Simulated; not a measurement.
# ClFH2O2Si: molecular dynamics

Aim: follow the molecule's vibrations and see whether its bonds hold. The start is relaxed first. Runs: 131 steps of 0.5 fs at constant energy, with velocities drawn for 200 K; 166 steps of 0.5 fs at constant energy, with velocities drawn for 1000 K; 166 steps of 0.25 fs at constant energy, with velocities drawn for 1500 K. SMILES of the start: O[Si](O)(F)Cl.

Program: an electronic-structure code. Level of theory: UKS PBE/STO-3G. These are calculated values, not measurements.

### 1 Starting point

Bond lengths: O1–Si2 1.634 Å, Si2–O3 1.628 Å, Si2–F4 1.652 Å, Si2–Cl5 2.039 Å, O1–H6 1.036 Å, O3–H7 0.990 Å. Angles: O1–Si2–O3 110.4°, O1–Si2–F4 110.6°, O1–Si2–Cl5 109.7°, O3–Si2–F4 108.6°, O3–Si2–Cl5 106.0°, F4–Si2–Cl5 111.5°, Si2–O1–H6 110.8°, Si2–O3–H7 115.3°.

As a file:

```xyz
7

O    -0.8014   -0.2641    1.3495
Si    0.0303    0.0807   -0.0137
O     0.8666   -1.2230   -0.5135
F     1.0931    1.3176    0.2518
Cl   -1.2714    0.5235   -1.5199
H    -1.3420    0.5606    1.6687
H     1.4860   -1.0633   -1.2685
```

### 2 Relaxing the start

The input, input.yaml:

```yaml
crystal:
  periodic: [false, false, false]
  atoms:
    - { symbol: O, position_ang: [-0.8014, -0.2641, 1.3495] }
    - { symbol: Si, position_ang: [0.0303, 0.0807, -0.0137] }
    - { symbol: O, position_ang: [0.8666, -1.223, -0.5135] }
    - { symbol: F, position_ang: [1.0931, 1.3176, 0.2518] }
    - { symbol: Cl, position_ang: [-1.2714, 0.5235, -1.5199] }
    - { symbol: H, position_ang: [-1.342, 0.5606, 1.6687] }
    - { symbol: H, position_ang: [1.486, -1.0633, -1.2685] }
magnetization:
  spin_polarized: true
basis:
  gaussian: { orbitals: STO-3G }
hamiltonian:
  xc: pbe
relax:
  f_tol: 0.02
  max_steps: 40
```

Launch:

```bash
dft run input.yaml --threads 1 --pin off --max-ram 2048MiB --backend cpu --events-out ev --progress --plain --runs-dir out
```

The log of the run, shortened:

```text
Warning: RAYON_NUM_THREADS=1 ignored (pool sized by the plan → 1); use --threads N
[...]
Functional definition: PBE
[...]
485 factors; integrals over basis functions are off by at most 8.4e-6 eV
[...]
mean field -26904.86677794 eV, -988.7356173154 hartree, gradient 3.3e-5 eV, S^2 0.000000; 0 other end points of the search recorded, 0 dependent functions left out
[...]
reference -26904.86679673 eV, -988.7356180063 hartree; 29, 29 occupied and 6, 6 virtual orbitals, 485 factors
relax step   1: F+E_penalty+E_count = -26904.86677794 eV  Δ(F+E_penalty+E_count) = +0.000e0 eV  max|allowed force component| = 2.802e0 eV/Å  Δτ_max = 0.0000 Å  (24 SCF iters, accepted)
[...]
relax step   5: F+E_penalty+E_count = -26905.38966655 eV  Δ(F+E_penalty+E_count) = -2.575e-3 eV  max|allowed force component| = 4.101e-2 eV/Å  Δτ_max = 0.0164 Å  (27 SCF iters, accepted)
[...]
relax step   6: F+E_penalty+E_count = -26905.39005281 eV  Δ(F+E_penalty+E_count) = -3.863e-4 eV  max|allowed force component| = 1.024e-2 eV/Å  Δτ_max = 0.0137 Å  (26 SCF iters, accepted)
485 factors; integrals over basis functions are off by at most 8.5e-6 eV
[...]
mean field -26905.39005281 eV, -988.7548473125 hartree, gradient 2.5e-5 eV, S^2 0.000000; 1 other end points of the search recorded, 0 dependent functions left out
[...]
reference -26905.39007138 eV, -988.7548479948 hartree; 29, 29 occupied and 6, 6 virtual orbitals, 485 factors
Total energy: -26905.39007138 eV, -988.7548479948 hartree
Atom 0 at    -0.747438    -0.322743     1.421319 Å, force    -0.006623     0.002323     0.004216 eV/Å
Atom 1 at     0.063940     0.101349    -0.016760 Å, force     0.003758    -0.004440     0.005714 eV/Å
Atom 2 at     0.930797    -1.319183    -0.387090 Å, force     0.003470    -0.005335    -0.005972 eV/Å
Atom 3 at     1.052399     1.400328     0.167924 Å, force     0.001281     0.010236     0.000656 eV/Å
Atom 4 at    -1.302002     0.680049    -1.580248 Å, force    -0.003629     0.002485    -0.006579 eV/Å
Atom 5 at    -1.361243     0.484442     1.614047 Å, force     0.004982    -0.003654    -0.001274 eV/Å
Atom 6 at     1.424746    -1.092242    -1.264793 Å, force    -0.003238    -0.001615     0.003239 eV/Å
Dipole moment:     0.331021     0.108279     0.242132 e Å
```

Run time: 21 s. Hardware: 1 thread of Intel Xeon Platinum 8488C (Sapphire Rapids), shared host; peak memory 0.18 GiB.

Step by step:

```
step  energy from step 1 (eV)  largest force component (eV/Å)
   1                   0.0000                          2.8022
   2                  -0.3841                          2.0998
   3                  -0.4942                          0.9852
   4                  -0.5203                          0.1734
   5                  -0.5229                          0.0410
   6                  -0.5233                          0.0102
```

Step 1 is the start.

After: Bond lengths: O1–Si2 1.705 Å, Si2–O3 1.705 Å, Si2–F4 1.643 Å, Si2–Cl5 2.155 Å, O1–H6 1.032 Å, O3–H7 1.032 Å. Angles: O1–Si2–O3 102.6°, O1–Si2–F4 112.8°, O1–Si2–Cl5 112.2°, O3–Si2–F4 112.2°, O3–Si2–Cl5 112.9°, F4–Si2–Cl5 104.5°, Si2–O1–H6 104.2°, Si2–O3–H7 104.2°.

### 3 Run 1

131 steps of 0.5 fs at constant energy, with velocities drawn for 200 K, from the relaxed start.

The input, input.yaml:

```yaml
crystal:
  periodic: [false, false, false]
  atoms:
    - { symbol: O, position_ang: [-0.747438, -0.322743, 1.421319] }
    - { symbol: Si, position_ang: [0.06394, 0.101349, -0.01676] }
    - { symbol: O, position_ang: [0.930797, -1.319183, -0.38709] }
    - { symbol: F, position_ang: [1.052399, 1.400328, 0.167924] }
    - { symbol: Cl, position_ang: [-1.302002, 0.680049, -1.580248] }
    - { symbol: H, position_ang: [-1.361243, 0.484442, 1.614047] }
    - { symbol: H, position_ang: [1.424746, -1.092242, -1.264793] }
magnetization:
  spin_polarized: true
basis:
  gaussian: { orbitals: STO-3G }
hamiltonian:
  xc: pbe
md:
  timestep: 0.5
  n_steps: 131
  ensemble: nve
  temperature: 200.0
  initial_velocities: maxwell_boltzmann
  seed: 921406
```

Launch:

```bash
dft run input.yaml --threads 1 --pin off --max-ram 2048MiB --backend cpu --events-out ev --progress --plain --runs-dir out
```

The log of the run, shortened:

```text
Warning: RAYON_NUM_THREADS=1 ignored (pool sized by the plan → 1); use --threads N
[...]
[... 1 set-up line as earlier in the session ...]
[...]
480 factors; integrals over basis functions are off by at most 6.0e-6 eV
[...]
mean field -26905.39004770 eV, -988.7548471245 hartree, gradient 5.7e-5 eV, S^2 0.000000; 0 other end points of the search recorded, 0 dependent functions left out
[...]
reference -26905.39006575 eV, -988.7548477879 hartree; 29, 29 occupied and 6, 6 virtual orbitals, 480 factors
md step     0: t =     0.00 fs  T =   200.0 K  F+E_penalty+E_count = -26905.39004770 eV  E_kin = 0.129260 eV  conserved = -26905.26078770 eV  (24 SCF iters)
[...]
md step    16: t =     8.00 fs  T =   112.8 K  F+E_penalty+E_count = -26905.33342774 eV  E_kin = 0.072886 eV  conserved = -26905.26054211 eV  (22 SCF iters)
[...]
md step    32: t =    16.00 fs  T =   126.0 K  F+E_penalty+E_count = -26905.34190163 eV  E_kin = 0.081461 eV  conserved = -26905.26044084 eV  (22 SCF iters)
[...]
md step    48: t =    24.00 fs  T =   132.3 K  F+E_penalty+E_count = -26905.34614294 eV  E_kin = 0.085519 eV  conserved = -26905.26062400 eV  (22 SCF iters)
[...]
md step    64: t =    32.00 fs  T =   104.8 K  F+E_penalty+E_count = -26905.32846015 eV  E_kin = 0.067747 eV  conserved = -26905.26071334 eV  (22 SCF iters)
md step    65: t =    32.50 fs  T =   102.9 K  F+E_penalty+E_count = -26905.32718801 eV  E_kin = 0.066479 eV  conserved = -26905.26070870 eV  (22 SCF iters)
```

### 4 The log goes on: dynamics from the start

The log, continued, shortened:

```text
md step    66: t =    33.00 fs  T =    98.2 K  F+E_penalty+E_count = -26905.32408276 eV  E_kin = 0.063444 eV  conserved = -26905.26063836 eV  (22 SCF iters)
[...]
md step    82: t =    41.00 fs  T =   142.0 K  F+E_penalty+E_count = -26905.35250192 eV  E_kin = 0.091754 eV  conserved = -26905.26074825 eV  (22 SCF iters)
[...]
md step    98: t =    49.00 fs  T =    75.2 K  F+E_penalty+E_count = -26905.30908734 eV  E_kin = 0.048594 eV  conserved = -26905.26049363 eV  (22 SCF iters)
[...]
md step   114: t =    57.00 fs  T =    78.4 K  F+E_penalty+E_count = -26905.31114580 eV  E_kin = 0.050682 eV  conserved = -26905.26046351 eV  (25 SCF iters)
[...]
md step   130: t =    65.00 fs  T =   107.1 K  F+E_penalty+E_count = -26905.32983889 eV  E_kin = 0.069199 eV  conserved = -26905.26064016 eV  (22 SCF iters)
[...]
md step   131: t =    65.50 fs  T =   102.7 K  F+E_penalty+E_count = -26905.32693240 eV  E_kin = 0.066382 eV  conserved = -26905.26055070 eV  (25 SCF iters)
Total energy: -26905.32695031 eV, -988.7525283384 hartree
Atom 0 at    -0.689095    -0.273934     1.483849 Å, force    -0.099803     0.102233     0.156439 eV/Å
Atom 1 at     0.050781     0.114012     0.007101 Å, force     0.388668    -0.273233    -0.683476 eV/Å
Atom 2 at     0.874569    -1.300511    -0.520092 Å, force    -0.350549     0.164204    -0.527226 eV/Å
Atom 3 at     1.005807     1.426454     0.288859 Å, force    -0.050546    -0.165336    -0.066210 eV/Å
Atom 4 at    -1.260246     0.630002    -1.634397 Å, force    -0.022574     0.038830     0.165568 eV/Å
Atom 5 at    -0.719332     0.657262     1.930788 Å, force    -0.163970     0.004258     0.264538 eV/Å
Atom 6 at     0.525562    -1.421263    -1.502796 Å, force     0.298774     0.129044     0.690366 eV/Å
Dipole moment:     0.241923     0.068499     0.313346 e Å
```

Run time: 5.6 min. Hardware: 1 thread of Intel Xeon Platinum 8488C (Sapphire Rapids), shared host; peak memory 0.12 GiB.

### 5 The trajectory

The trajectory, every 7 steps (energies from step 0):

```csv
time (fs),T (K),potential energy change (meV/atom),total energy change (meV/atom)
0.0,200,0.0,0.00
3.5,164,3.4,0.03
7.0,114,8.0,0.06
10.5,106,8.7,0.04
14.0,132,6.3,0.01
17.5,140,5.5,0.02
21.0,127,6.8,0.05
24.5,126,6.9,0.04
28.0,123,7.1,0.01
31.5,104,8.9,0.02
35.0,91,10.1,0.05
38.5,113,8.1,0.04
42.0,142,5.3,0.01
45.5,123,7.1,0.01
49.0,75,11.6,0.04
52.5,60,13.0,0.05
56.0,82,10.9,0.03
59.5,102,9.1,0.01
63.0,101,9.2,0.03
65.5,103,9.0,0.03
```

time (fs), T (K) and a bar:
```
      0.0        200 ##############################
      3.0        166 ######################
      5.5        143 #################
      8.5        115 ###########
     11.5        103 ########
     14.0        132 ###############
     17.0        134 ###############
     20.0        130 ##############
     23.0        140 ################
     25.5        121 ############
     28.5        116 ###########
     31.5        104 ########
     34.0         88 ####
     37.0        114 ##########
     40.0        128 ##############
     42.5        137 ################
     45.5        123 #############
     48.5         76 ##
     51.5         68 
     54.0         73 #
     57.0         78 ##
     60.0        102 ########
     62.5         95 ######
     65.5        103 ########
```

### 6 Snapshots as a file

Extended XYZ, with forces in eV/Å:

```xyz
7
time_fs=8.0 T=113 dE=0.0566
O    -0.721   -0.319    1.423   -0.424    0.293    0.320
Si    0.059    0.109   -0.011   -0.476   -0.347   -0.456
O     0.912   -1.281   -0.395    0.139   -0.775    0.400
F     1.041    1.372    0.185    0.591    0.938    0.114
Cl   -1.294    0.669   -1.589   -0.050    0.060   -0.013
H    -1.281    0.535    1.600   -0.078   -0.219    0.299
H     1.274   -1.120   -1.329    0.299    0.050   -0.664
7
time_fs=16.5 T=129 dE=0.0463
O    -0.707   -0.308    1.438   -0.322   -0.169    0.435
Si    0.044    0.112   -0.015   -0.252    0.202    0.055
O     0.908   -1.269   -0.413    0.093   -0.763    0.736
F     1.047    1.371    0.207    0.284    0.595    0.024
Cl   -1.286    0.659   -1.599   -0.183    0.121   -0.159
H    -1.256    0.512    1.744    0.142   -0.041   -0.173
H     1.132   -1.169   -1.392    0.237    0.055   -0.918
7
time_fs=24.5 T=126 dE=0.0480
O    -0.704   -0.307    1.465   -0.119   -0.156    0.033
Si    0.025    0.119   -0.017    0.869    0.027    0.564
O     0.917   -1.286   -0.436   -0.329    0.134    0.896
F     1.061    1.389    0.228   -0.403   -0.215   -0.146
Cl   -1.282    0.652   -1.611   -0.282    0.167   -0.246
H    -1.203    0.523    1.826    0.169    0.020   -0.280
H     1.006   -1.221   -1.445    0.097    0.023   -0.821
7
time_fs=33.0 T=98 dE=0.0660
O    -0.702   -0.313    1.493   -0.015    0.512   -0.470
Si    0.024    0.127   -0.008    1.243   -0.729    0.234
O     0.919   -1.299   -0.460   -0.520    0.717    0.691
F     1.063    1.403    0.245   -0.584   -0.412   -0.159
Cl   -1.283    0.647   -1.627   -0.114    0.121    0.012
H    -1.094    0.600    1.798   -0.025   -0.206    0.171
H     0.877   -1.279   -1.482    0.015   -0.004   -0.478
7
time_fs=41.0 T=142 dE=0.0375
O    -0.700   -0.306    1.501    0.127    0.269   -0.475
Si    0.047    0.120    0.006   -0.037   -0.369   -0.146
O     0.902   -1.288   -0.475   -0.149    0.145   -0.091
F     1.047    1.403    0.257   -0.166   -0.049   -0.056
Cl   -1.285    0.645   -1.643    0.224   -0.018    0.419
H    -1.015    0.613    1.861   -0.022   -0.058    0.078
H     0.766   -1.331   -1.502    0.023    0.079    0.271
7
time_fs=49.0 T=75 dE=0.0810
O    -0.694   -0.289    1.492    0.049   -0.404   -0.131
Si    0.070    0.107    0.017   -1.293    0.698   -0.248
O     0.881   -1.271   -0.485    0.269   -0.802   -0.894
F     1.026    1.402    0.267    0.270    0.315    0.021
Cl   -1.284    0.642   -1.651    0.442   -0.142    0.656
H    -0.944    0.594    1.958    0.078    0.241   -0.177
H     0.654   -1.354   -1.503    0.186    0.093    0.773
7
time_fs=57.5 T=80 dE=0.0777
O    -0.688   -0.280    1.480   -0.199   -0.158    0.357
Si    0.068    0.106    0.022   -0.735    0.477   -0.931
O     0.873   -1.278   -0.500    0.036   -0.606   -1.010
F     1.011    1.411    0.278    0.263    0.263    0.037
Cl   -1.275    0.637   -1.648    0.361   -0.123    0.595
H    -0.812    0.635    1.937   -0.077    0.084    0.105
H     0.558   -1.376   -1.499    0.350    0.063    0.848
7
time_fs=65.5 T=103 dE=0.0631
O    -0.689   -0.274    1.484   -0.100    0.102    0.156
Si    0.051    0.114    0.007    0.389   -0.273   -0.683
O     0.875   -1.300   -0.520   -0.350    0.164   -0.527
F     1.006    1.427    0.289   -0.051   -0.165   -0.066
Cl   -1.260    0.630   -1.634   -0.023    0.039    0.166
H    -0.719    0.657    1.931   -0.164    0.004    0.265
H     0.526   -1.421   -1.503    0.299    0.129    0.690
```

Reading of run 1. The temperature starts at 200 K and averages 99 K in the second half, where it ranges from 60 to 144 K; a mean near half the start is what vibrations about a minimum give, since they share energy equally between motion and strain. The total energy strays from its start by at most 0.06 meV/atom, 0.5 % of the mean kinetic energy, which is good for a step of 0.5 fs. The bonds all hold.

### 7 Run 2

166 steps of 0.5 fs at constant energy, with velocities drawn for 1000 K, starting from the last frame of an earlier run, with new velocities.

The input, input.yaml:

```yaml
crystal:
  periodic: [false, false, false]
  atoms:
    - { symbol: O, position_ang: [-0.689095, -0.273934, 1.483849] }
    - { symbol: Si, position_ang: [0.050781, 0.114012, 0.007101] }
    - { symbol: O, position_ang: [0.874569, -1.300511, -0.520092] }
    - { symbol: F, position_ang: [1.005807, 1.426454, 0.288859] }
    - { symbol: Cl, position_ang: [-1.260246, 0.630002, -1.634397] }
    - { symbol: H, position_ang: [-0.719332, 0.657262, 1.930788] }
    - { symbol: H, position_ang: [0.525562, -1.421263, -1.502796] }
magnetization:
  spin_polarized: true
basis:
  gaussian: { orbitals: STO-3G }
hamiltonian:
  xc: pbe
md:
  timestep: 0.5
  n_steps: 166
  ensemble: nve
  temperature: 1000.0
  initial_velocities: maxwell_boltzmann
  seed: 487336
```

Launch:

```bash
dft run input.yaml --threads 1 --pin off --max-ram 2048MiB --backend cpu --events-out ev --progress --plain --runs-dir out
```

The log of the run, shortened:

```text
Warning: RAYON_NUM_THREADS=1 ignored (pool sized by the plan → 1); use --threads N
[...]
[... 1 set-up line as earlier in the session ...]
[...]
479 factors; integrals over basis functions are off by at most 7.0e-6 eV
[...]
mean field -26905.32692426 eV, -988.7525273811 hartree, gradient 8.1e-6 eV, S^2 0.000000; 0 other end points of the search recorded, 0 dependent functions left out
[...]
reference -26905.32694218 eV, -988.7525280396 hartree; 29, 29 occupied and 6, 6 virtual orbitals, 479 factors
md step     0: t =     0.00 fs  T =  1000.0 K  F+E_penalty+E_count = -26905.32692426 eV  E_kin = 0.646300 eV  conserved = -26904.68062427 eV  (24 SCF iters)
[...]
md step    21: t =    10.50 fs  T =   496.4 K  F+E_penalty+E_count = -26904.99870083 eV  E_kin = 0.320825 eV  conserved = -26904.67787568 eV  (28 SCF iters)
[...]
md step    42: t =    21.00 fs  T =   464.3 K  F+E_penalty+E_count = -26904.97558432 eV  E_kin = 0.300061 eV  conserved = -26904.67552293 eV  (27 SCF iters)
[...]
md step    63: t =    31.50 fs  T =   484.3 K  F+E_penalty+E_count = -26904.99300549 eV  E_kin = 0.313016 eV  conserved = -26904.67998945 eV  (27 SCF iters)
[...]
md step    82: t =    41.00 fs  T =   753.4 K  F+E_penalty+E_count = -26905.16788356 eV  E_kin = 0.486899 eV  conserved = -26904.68098488 eV  (27 SCF iters)
md step    83: t =    41.50 fs  T =   753.2 K  F+E_penalty+E_count = -26905.16753361 eV  E_kin = 0.486790 eV  conserved = -26904.68074318 eV  (27 SCF iters)
```

### 8 The output, continued: dynamics from the last frame of an earlier run

The log, continued, shortened:

```text
md step    84: t =    42.00 fs  T =   687.8 K  F+E_penalty+E_count = -26905.12400152 eV  E_kin = 0.444548 eV  conserved = -26904.67945358 eV  (28 SCF iters)
[...]
md step   104: t =    52.00 fs  T =   568.9 K  F+E_penalty+E_count = -26905.04496567 eV  E_kin = 0.367699 eV  conserved = -26904.67726641 eV  (28 SCF iters)
[...]
md step   124: t =    62.00 fs  T =   553.2 K  F+E_penalty+E_count = -26905.03349791 eV  E_kin = 0.357504 eV  conserved = -26904.67599415 eV  (28 SCF iters)
[...]
md step   144: t =    72.00 fs  T =   457.8 K  F+E_penalty+E_count = -26904.97171005 eV  E_kin = 0.295902 eV  conserved = -26904.67580822 eV  (23 SCF iters)
[...]
md step   164: t =    82.00 fs  T =   509.3 K  F+E_penalty+E_count = -26905.00647704 eV  E_kin = 0.329185 eV  conserved = -26904.67729208 eV  (28 SCF iters)
[...]
md step   165: t =    82.50 fs  T =   568.9 K  F+E_penalty+E_count = -26905.04639763 eV  E_kin = 0.367682 eV  conserved = -26904.67871576 eV  (28 SCF iters)
[...]
md step   166: t =    83.00 fs  T =   606.9 K  F+E_penalty+E_count = -26905.07232659 eV  E_kin = 0.392231 eV  conserved = -26904.68009529 eV  (25 SCF iters)
Total energy: -26905.07234485 eV, -988.7431717603 hartree
Atom 0 at    -0.799491    -0.412762     1.311461 Å, force    -1.410249     0.065529     2.202492 eV/Å
Atom 1 at     0.064230     0.131366     0.037801 Å, force     2.148725    -0.528018    -1.894537 eV/Å
Atom 2 at     0.904660    -1.358653    -0.341446 Å, force     0.214241     1.612078    -0.882159 eV/Å
Atom 3 at     1.040535     1.471808    -0.004004 Å, force    -0.042691    -0.436969     0.584009 eV/Å
Atom 4 at    -1.255707     0.679241    -1.500888 Å, force    -0.884449     0.232991    -0.899582 eV/Å
Atom 5 at    -1.494954     0.324237     1.527546 Å, force     0.195085    -0.307894     0.081587 eV/Å
Atom 6 at     1.386900    -1.031936    -1.229799 Å, force    -0.220661    -0.637717     0.808190 eV/Å
Dipole moment:     0.270774     0.161460     0.369626 e Å
```

Run time: 6.8 min. Hardware: 1 thread of Intel Xeon Platinum 8488C (Sapphire Rapids), shared host; peak memory 0.12 GiB.

### 9 What the atoms did

The trajectory, every 7 steps (energies from step 0):

```csv
time (fs),T (K),potential energy change (meV/atom),total energy change (meV/atom)
0.0,1000,0.0,0.00
3.5,775,21.0,0.19
7.0,376,58.3,0.72
10.5,496,46.9,0.39
14.0,728,25.2,0.10
17.5,678,30.0,0.36
21.0,464,50.2,0.73
24.5,302,65.0,0.56
28.0,434,52.3,0.03
31.5,484,47.7,0.09
35.0,396,56.5,0.69
38.5,582,39.1,0.51
42.0,688,29.0,0.17
45.5,537,43.0,0.27
49.0,364,59.4,0.68
52.5,527,44.3,0.62
56.0,918,7.6,0.03
59.5,900,9.3,0.04
63.0,521,44.8,0.64
66.5,411,55.0,0.67
70.0,580,39.1,0.29
73.5,751,23.2,0.16
77.0,687,29.3,0.48
80.5,486,48.1,0.67
83.0,607,36.4,0.08
```

time (fs), T (K) and a bar:
```
      0.0       1000 ##############################
      3.5        775 ######################
      7.0        376 #######
     11.0        426 #########
     14.5        676 ##################
     18.0        751 #####################
     21.5        492 ###########
     25.5        187 
     29.0        331 #####
     32.5        565 ##############
     36.0        577 ##############
     39.5        514 ############
     43.5        404 ########
     47.0        533 #############
     50.5        648 #################
     54.0        641 #################
     57.5        737 ####################
     61.5        636 #################
     65.0        679 ##################
     68.5        588 ###############
     72.0        458 ##########
     76.0        604 ###############
     79.5        674 ##################
     83.0        607 ###############
```

(Continued in part 2 of 2.)
